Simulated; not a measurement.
# Li4Mg4Ag: the cost of one run

Program: an electronic-structure code. Level of theory: DFT PBE, scalar-relativistic, plane waves, PAW. These are calculated values, not measurements.

## Step 1: The structure to begin with

It takes space group Pm (No. 6, monoclinic). The conventional cell has a = 4.777 Å, b = 3.553 Å, c = 29.546 Å, α = 90.00°, β = 90.00°, γ = 90.00°. Li (site symmetry m) is surrounded by 6 Mg at 2.98 Å and 2 Li at 3.38 Å. Mg (site symmetry m) is surrounded by 6 Li at 2.98 Å and 2 Mg at 3.38 Å. Li (site symmetry m) is surrounded by 8 Mg at 2.98 Å and 4 Li at 3.38 Å. Mg (site symmetry m) has 8 Li at 2.98 Å and 4 Mg at 3.38 Å as nearest neighbours. Around Li (site symmetry m) lie 6 Mg at 2.98 Å and 2 Ag at 3.07 Å and 2 Li at 3.38 Å. Mg (site symmetry m) is surrounded by 1 Ag at 2.86 Å and 6 Li at 2.98 Å. Only part of the 9 independent sites is listed.

As a file:

```cif
data_structure
_symmetry_space_group_name_H-M 'Pm'
_symmetry_Int_Tables_number 6
_cell_length_a 4.7775
_cell_length_b 3.5526
_cell_length_c 29.5462
_cell_angle_alpha 90.000
_cell_angle_beta 90.000
_cell_angle_gamma 90.000
_cell_volume 501.47
loop_
_atom_site_label
_atom_site_type_symbol
_atom_site_symmetry_multiplicity
_atom_site_Wyckoff_symbol
_atom_site_fract_x
_atom_site_fract_y
_atom_site_fract_z
_atom_site_occupancy
Li1 Li 1 a 0.50000 0.00000 0.33845 1
Mg1 Mg 1 b 0.00000 0.50000 0.33845 1
Li2 Li 1 a 0.00000 0.00000 0.41930 1
Mg2 Mg 1 b 0.50000 0.50000 0.41930 1
Li3 Li 1 a 0.50000 0.00000 0.50015 1
Mg3 Mg 1 b 0.00000 0.50000 0.50015 1
Li4 Li 1 a 0.00000 0.00000 0.58100 1
Mg4 Mg 1 b 0.50000 0.50000 0.58100 1
Ag1 Ag 1 b 0.16667 0.50000 0.66155 1
```

Slab cut from the bulk at the bulk's listed lattice constants, lower half held.

## Step 2: Relaxing the atoms

The input, input.yaml:

```yaml
crystal:
  lattice:
    - [3.55261, 0.0, 0.0]
    - [0.0, 4.77747504, 0.0]
    - [0.0, 0.0, 29.5462124074]
  atoms:
    - { symbol: Li, position: [0.0, 0.5, 0.3384528569] }
    - { symbol: Mg, position: [0.5, 0.0, 0.3384528569] }
    - { symbol: Li, position: [0.0, 0.0, 0.4193003561] }
    - { symbol: Mg, position: [0.5, 0.5, 0.4193003561] }
    - { symbol: Li, position: [0.0, 0.5, 0.5001478639] }
    - { symbol: Mg, position: [0.5, 0.0, 0.5001478639] }
    - { symbol: Li, position: [0.0, 0.0, 0.5809953632] }
    - { symbol: Mg, position: [0.5, 0.5, 0.5809953632] }
    - { symbol: Ag, position: [0.5, 0.1666666667, 0.6615471431], spin: 1.0 }
basis:
  ecutwfc: 420.0
  fft_grid_basis: typed
kpoints:
  mp_grid: { grid: [7, 6, 1] }
hamiltonian:
  xc: pbe
  pseudopotentials: { kind: paw }
scf:
  occupations: { method: gaussian, width: 0.1 }
output:
  forces: true
  eigenvalues: true
  populations: true
efield:
  axis: 3
  dipole_correction: true
  ramp_width: 0.04
magnetization:
  spin_polarized: true
relax:
  adjacent_minimum: "off"
  f_tol: 0.04
  max_steps: 40
  constraints: [{ sites: [0, 1, 2, 3] }]
```

Started as:

```console
> dft run input.yaml --threads 2 --pin off --max-ram 4423MiB --backend cpu --events-out ev --progress --plain --runs-dir out
```

Q: Estimate wall time and peak memory on 2 threads of Arm Neoverse N1, shared host.

About 10 min, with a peak of 0.99 GiB.
